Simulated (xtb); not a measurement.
# GFN2-xTB run of CH2NSeSi (SMILES N#C[SiH2][Se])

Aim: a structure relaxation of CH2NSeSi. 

The results are computed with xtb 6.7.1.

4 further runs of the same task are left out: 4 set aside as unsound or not needed.

## (1) The structure to begin with

CH2NSeSi: 6 atoms, total charge 0, spin state doublet. SMILES: `N#C[SiH2][Se]`. All atoms were displaced at random from a relaxed shape. The run starts from this shape.

Bond lengths: N1–C2 1.181 Å, C2–Si3 1.891 Å, Si3–Se4 2.221 Å, Si3–H5 1.581 Å, Si3–H6 1.351 Å. Angles: N1–C2–Si3 175.0°, C2–Si3–Se4 110.3°, C2–Si3–H5 101.2°, C2–Si3–H6 105.0°, Se4–Si3–H5 108.5°, Se4–Si3–H6 115.1°, H5–Si3–H6 115.7°.

## (2) A geometry optimisation at GFN2-xTB

.CHRG

```
0
```

.UHF

```
1
```

mol.coord

```
$coord
      1.278456415093     -4.260538726059      1.686504977184  n
      0.851548386279     -2.201946674936      0.935641198825  c
     -0.100514532569      1.079411562386     -0.112741060595  si
     -3.879928987298      0.987778742603     -1.936761407868  se
      1.951066634631      1.637183125331     -2.212699216586  h
      0.053195790408      2.515508930796      1.991506773698  h
$end
```

Started as:

```bash
$ xtb --opt vtight --gfn 2 -P 1 -- mol.coord > xtb.out 2> xtb.err
```

Standard output:

```text
* xtb version 6.7.1
[...]
          :  # basis functions                  30          :
[...]
          :  # electrons                        21          :
[...]
          :  Hamiltonian                  GFN2-xTB          :
[...]
          :  net charge                          0          :
          :  unpaired electrons                  1          :
[...]
   *** convergence criteria satisfied after 17 iterations ***
[...]
   *** GEOMETRY OPTIMIZATION CONVERGED AFTER 13 ITERATIONS ***
[...]
   *** convergence criteria satisfied after 3 iterations ***
[...]
         ::                     SUMMARY                     ::
         :::::::::::::::::::::::::::::::::::::::::::::::::::::
         :: total energy             -10.934510726721 Eh    ::
         :: gradient norm              0.000058101944 Eh/a0 ::
         :: HOMO-LUMO gap              3.607997670078 eV    ::
         ::.................................................::
         :: SCC energy               -11.077380115161 Eh    ::
         :: -> isotropic ES            0.020749933417 Eh    ::
         :: -> anisotropic ES         -0.000061342399 Eh    ::
         :: -> anisotropic XC          0.018228655264 Eh    ::
         :: -> dispersion             -0.004087702730 Eh    ::
         :: repulsion energy           0.142869388441 Eh    ::
         :: add. restraining           0.000000000000 Eh    ::
         :: total charge               0.000000000000 e     ::
         :::::::::::::::::::::::::::::::::::::::::::::::::::::
[...]
        11        1.4533           -0.4004725             -10.8974 (HOMO)
        12                         -0.2678810              -7.2894 (LUMO)
[...]
     #   Z          covCN         q      C6AA      α(0)
     1   7 n        0.911    -0.180    24.906     7.218
     2   6 c        1.789     0.008    31.001     8.999
     3  14 si       3.595     0.478    98.696    19.085
     4  34 se       0.877    -0.190   232.834    26.742
     5   1 h        0.920    -0.058     4.295     3.241
     6   1 h        0.920    -0.058     4.296     3.241
[...]
     #   Z sym  total        # sym  WBO       # sym  WBO       # sym  WBO
 ---------------------------------------------------------------------------
     1   7 n    3.042 --     2 c    2.925
     2   6 c    3.869 --     1 n    2.925     3 si   0.846
     3  14 si   3.715 --     4 se   1.068     5 h    0.868     6 h    0.868
                             2 c    0.846
     4  34 se   1.235 --     3 si   1.068
     5   1 h    0.987 --     3 si   0.868
     6   1 h    0.987 --     3 si   0.868
 ---------------------------------------------------------------------------
[...]
molecular dipole:
                 x           y           z       tot (Debye)
 q only:        0.403       0.824      -0.015
   full:        0.514       1.229      -0.063       3.390
molecular quadrupole (traceless):
[...]
          | TOTAL ENERGY              -10.934510726721 Eh   |
          | GRADIENT NORM               0.000058101944 Eh/α |
          | HOMO-LUMO GAP               3.607997670078 eV   |
           -------------------------------------------------
[...]
```

Standard error:

```text
normal termination of xtb
```

Run time: 0.083 s. Hardware: 1 thread of Intel Xeon at 2.70GHz, shared host.

The path in brief:

| step | energy from the first frame kept (eV) |
| --- | --- |
| 0 | 0.0000 |
| 1 | -0.3300 |
| 2 | -0.3489 |
| 3 | -0.3519 |
| 4 | -0.3526 |
| 5 | -0.3532 |
| 6 | -0.3535 |
| 7 | -0.3536 |
| 8 | -0.3536 |
| 9 | -0.3536 |
| 10 | -0.3537 |
| 11 | -0.3537 |
| 12 | -0.3537 |

After the run. Bond lengths: N1–C2 1.144 Å, C2–Si3 1.870 Å, Si3–Se4 2.255 Å, Si3–H5 1.458 Å, Si3–H6 1.458 Å. Angles: N1–C2–Si3 179.5°, C2–Si3–Se4 107.3°, C2–Si3–H5 106.6°, C2–Si3–H6 106.6°, Se4–Si3–H5 110.6°, Se4–Si3–H6 110.6°, H5–Si3–H6 114.8°.

## (3) Outcome

Level: GFN2-xTB.

```
                      quantity          value
       total energy at the end   -10.93451 Eh
                 dipole moment         3.39 D
   HOMO energy (partly filled)      -10.90 eV
                   LUMO energy       -7.29 eV
             dispersion energy  -10.73 kJ/mol
mean polarisability (D4 model)     68.5 bohr³
```

**Reading.** At the final geometry: Bond lengths: N1–C2 1.144 Å, C2–Si3 1.870 Å, Si3–Se4 2.255 Å, Si3–H5 1.458 Å, Si3–H6 1.458 Å. Angles: N1–C2–Si3 179.5°, C2–Si3–Se4 107.3°, C2–Si3–H5 106.6°, C2–Si3–H6 106.6°, Se4–Si3–H5 110.6°, Se4–Si3–H6 110.6°, H5–Si3–H6 114.8°. The optimisation took 13 steps and changed the energy by -0.354 eV. Mulliken charges run from -0.19 on Se4 to +0.48 on Si3.
